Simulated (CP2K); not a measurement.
# C2H5BOSi (SMILES BC1=CO[SiH2]1): AM1

Aim: the energy difference between two shapes of C2H5BOSi at AM1, from 2 runs. 

The calculation is run with CP2K 2026.2.

1 further run of the same task is left out (it didn't finish).

## Step 1: Starting point

C2H5BOSi has 10 atoms, charge 0, and is taken as a singlet. SMILES: `BC1=CO[SiH2]1`. The shape is that of a GFN2-xTB optimisation.

Bond lengths: B1–C2 1.514 Å, C2–C3 1.358 Å, C3–O4 1.350 Å, C2–Si5 1.898 Å, O4–Si5 1.736 Å, B1–H6 1.171 Å, B1–H7 1.171 Å, C3–H8 1.080 Å, Si5–H9 1.453 Å, Si5–H10 1.454 Å. Some angles: B1–C2–C3 130.6°, B1–C2–Si5 144.8°, C3–C2–Si5 84.5°, C2–C3–O4 109.3°, C3–O4–Si5 91.5°, C2–Si5–O4 74.7°, C2–B1–H6 119.1°, C2–B1–H7 120.6°, C2–C3–H8 132.9°, O4–C3–H8 117.8°.

## Step 2: A single-point energy at AM1

File run.inp:

```
&FORCE_EVAL
    METHOD Quickstep
    &DFT
        &QS
            METHOD AM1
            EPS_DEFAULT 1.0E-10
            &SE
                &COULOMB
                    CUTOFF [angstrom] 50
                    RC_RANGE [angstrom] 0
                &END COULOMB
                &EXCHANGE
                    CUTOFF [angstrom] 50
                    RC_RANGE [angstrom] 0
                &END EXCHANGE
            &END SE
        &END QS
        &POISSON
            PERIODIC NONE
            POISSON_SOLVER ANALYTIC
        &END POISSON
        &SCF
            SCF_GUESS ATOMIC
            EPS_SCF 1.0E-06
            MAX_SCF 30
            &OT
                MINIMIZER CG
                PRECONDITIONER FULL_SINGLE_INVERSE
            &END OT
            &OUTER_SCF
                EPS_SCF 1.0E-06
                MAX_SCF 5
            &END OUTER_SCF
        &END SCF
        &PRINT
            &MOMENTS
                PERIODIC F
                REFERENCE COM
                MAX_MOMENT 1
            &END MOMENTS
            &MO_CUBES
                NLUMO 1
                NHOMO -1
                WRITE_CUBE F
            &END MO_CUBES
            &HIRSHFELD OFF
            &END HIRSHFELD
        &END PRINT
    &END DFT
    &SUBSYS
        &CELL
            ABC 17 15.9 15
            PERIODIC NONE
        &END CELL
        &COORD
            B      7.061160     8.813300     6.359505
            C      8.103180     8.007710     7.106215
            C      8.046490     6.754790     7.627685
            O      9.228700     6.459620     8.208275
            Si     9.877230     8.012830     7.781455
            H      6.007470     8.340570     6.163255
            H      7.302690     9.894770     5.982125
            H      7.269400     6.005230     7.656525
            H     10.173740     8.716420     9.017875
            H     10.992530     7.786350     6.877145
        &END COORD
    &END SUBSYS
&END FORCE_EVAL

&GLOBAL
    PROJECT_NAME run
    RUN_TYPE ENERGY
    PRINT_LEVEL MEDIUM
&END GLOBAL
```

On the command line:

```
$ OMP_NUM_THREADS=1 cp2k.psmp -i run.inp > run.out 2>&1
```

The log of the run:

```text
CP2K| version string:                                       CP2K version 2026.2
[...]
 GLOBAL| Method name                                                        CP2K
[...]
 GLOBAL| Run type                                                         ENERGY
[...]
                             - Atoms:                                         10
[...]
                             - Spherical basis functions:                     25
[...]
 Number of electrons:                                                         26
[...]
     1 OT CG       0.80E-01    0.0     0.30068849       -24.3539733275 -2.44E+01
[...]
    14 OT CG       0.28E+00    0.0     0.00000056       -29.2638940936 -5.19E-11
  *** SCF run converged in    14 steps ***
  Core-core repulsion energy [eV]:                           1700.61061035731746
  Core Hamiltonian energy [eV]:                             -1245.76456715371887
  Two-electron integral energy [eV]:                        -2502.31419704406926
  Electronic energy [eV]:                                   -2496.92166567575350
  Total energy [eV]:                                         -796.31105531843605
  Atomic reference energy [eV]:                               796.71748011797069
  Heat of formation [kcal/mol]:                                 9.37237927231069
[...]
 SE_DIPOLE| Moment [Debye]         -0.90533020      -0.47032244      -0.13931403
 SE_DIPOLE| Derivative [a.u.]       0.00000000       0.00000000       0.00000000
 *** WARNING in qs_scf_post_se.F:140 :: Printing of MO cube files not ***
 *** implemented for Semi-Empirical method.                           ***
 ENERGY| Total FORCE_EVAL ( QS ) energy [hartree]            -29.263894093595439
[...]
```

Wall time 1.4 s (1 thread of Intel Xeon 6975P-C (Granite Rapids), shared host); peak memory 0.19 GiB.

## Step 3: The distorted shape at the same level

File calc.inp:

```
&GLOBAL
 PROJECT_NAME calc
 RUN_TYPE ENERGY
 PRINT_LEVEL MEDIUM
&END GLOBAL

&FORCE_EVAL
 METHOD QUICKSTEP
 &DFT
  CHARGE 0
  MULTIPLICITY 1
  &QS
   METHOD AM1
   EPS_DEFAULT 1.0E-10
   &SE
    &COULOMB
     CUTOFF [angstrom] 50
     RC_RANGE [angstrom] 0
    &END COULOMB
    &EXCHANGE
     CUTOFF [angstrom] 50
     RC_RANGE [angstrom] 0
    &END EXCHANGE
   &END SE
  &END QS
  &POISSON
   PERIODIC NONE
   POISSON_SOLVER ANALYTIC
  &END POISSON
  &SCF
   SCF_GUESS ATOMIC
   EPS_SCF 1.0E-06
   MAX_SCF 30
   &OT ON
    MINIMIZER CG
    PRECONDITIONER FULL_SINGLE_INVERSE
   &END OT
   &OUTER_SCF
    EPS_SCF 1.0E-06
    MAX_SCF 5
   &END OUTER_SCF
  &END SCF
  &PRINT
   &MOMENTS
    PERIODIC F
    REFERENCE COM
    MAX_MOMENT 1
   &END MOMENTS
   &MO_CUBES
    NLUMO 1
    NHOMO -1
    WRITE_CUBE F
   &END MO_CUBES
   &HIRSHFELD OFF
   &END HIRSHFELD
  &END PRINT
 &END DFT
 &SUBSYS
  &CELL
   ABC [angstrom] 17 15.9 15.2
   PERIODIC NONE
  &END CELL
  &COORD
   B      7.127242     8.896016     6.362042
   C      8.380346     7.921566     7.188744
   C      8.216826     6.799964     7.512990
   O      9.443030     6.577320     8.308434
   Si     9.964316     7.915904     7.888626
   H      5.983338     8.336794     6.178963
   H      7.514620     9.893686     6.022222
   H      7.302820     6.006314     7.646116
   H     10.252050     8.725376     9.177778
   H     11.016662     7.678748     7.000197
  &END COORD
 &END SUBSYS
&END FORCE_EVAL
```

On the command line:

```
$ OMP_NUM_THREADS=1 cp2k.psmp calc.inp > calc.out
```

The log of the run:

```text
CP2K| version string:                                       CP2K version 2026.2
[...]
 GLOBAL| Method name                                                        CP2K
[...]
 GLOBAL| Run type                                                         ENERGY
[...]
                             - Atoms:                                         10
[...]
                             - Spherical basis functions:                     25
[...]
 Number of electrons:                                                         26
[...]
     1 OT CG       0.80E-01    0.0     0.30870272       -24.2208516247 -2.42E+01
[...]
    13 OT CG       0.27E+00    0.0     0.00000097       -29.0518464566 -1.40E-10
  *** SCF run converged in    13 steps ***
  Core-core repulsion energy [eV]:                           1722.04396362794932
  Core Hamiltonian energy [eV]:                             -1250.86916045606199
  Two-electron integral energy [eV]:                        -2523.43149768989633
  Electronic energy [eV]:                                   -2512.58490930101016
  Total energy [eV]:                                         -790.54094567306083
  Atomic reference energy [eV]:                               796.71748011797069
  Heat of formation [kcal/mol]:                               142.43427928725828
[...]
 SE_DIPOLE| Moment [Debye]          1.41109101      -1.68635489       1.24360118
 SE_DIPOLE| Derivative [a.u.]       0.00000000       0.00000000       0.00000000
 *** WARNING in qs_scf_post_se.F:140 :: Printing of MO cube files not ***
 *** implemented for Semi-Empirical method.                           ***
 ENERGY| Total FORCE_EVAL ( QS ) energy [hartree]            -29.051846456628788
[...]
```

It took 1.4 s on 1 thread of Intel Xeon 6975P-C (Granite Rapids), shared host; peak memory 0.19 GiB.

## Step 4: Summary of results

Level: AM1.

```
                              quantity           value
             first shape: total energy    -29.26389 Eh
            first shape: dipole moment          1.03 D
        first shape: heat of formation    9.4 kcal/mol
         distorted shape: total energy    -29.05185 Eh
        distorted shape: dipole moment          2.53 D
    distorted shape: heat of formation  142.4 kcal/mol
energy change with the atoms displaced        5.770 eV
```

With the atoms displaced the energy rises by 5.77 eV (557 kJ/mol). The first shape isn't relaxed at this level, so the change isn't measured from a minimum.
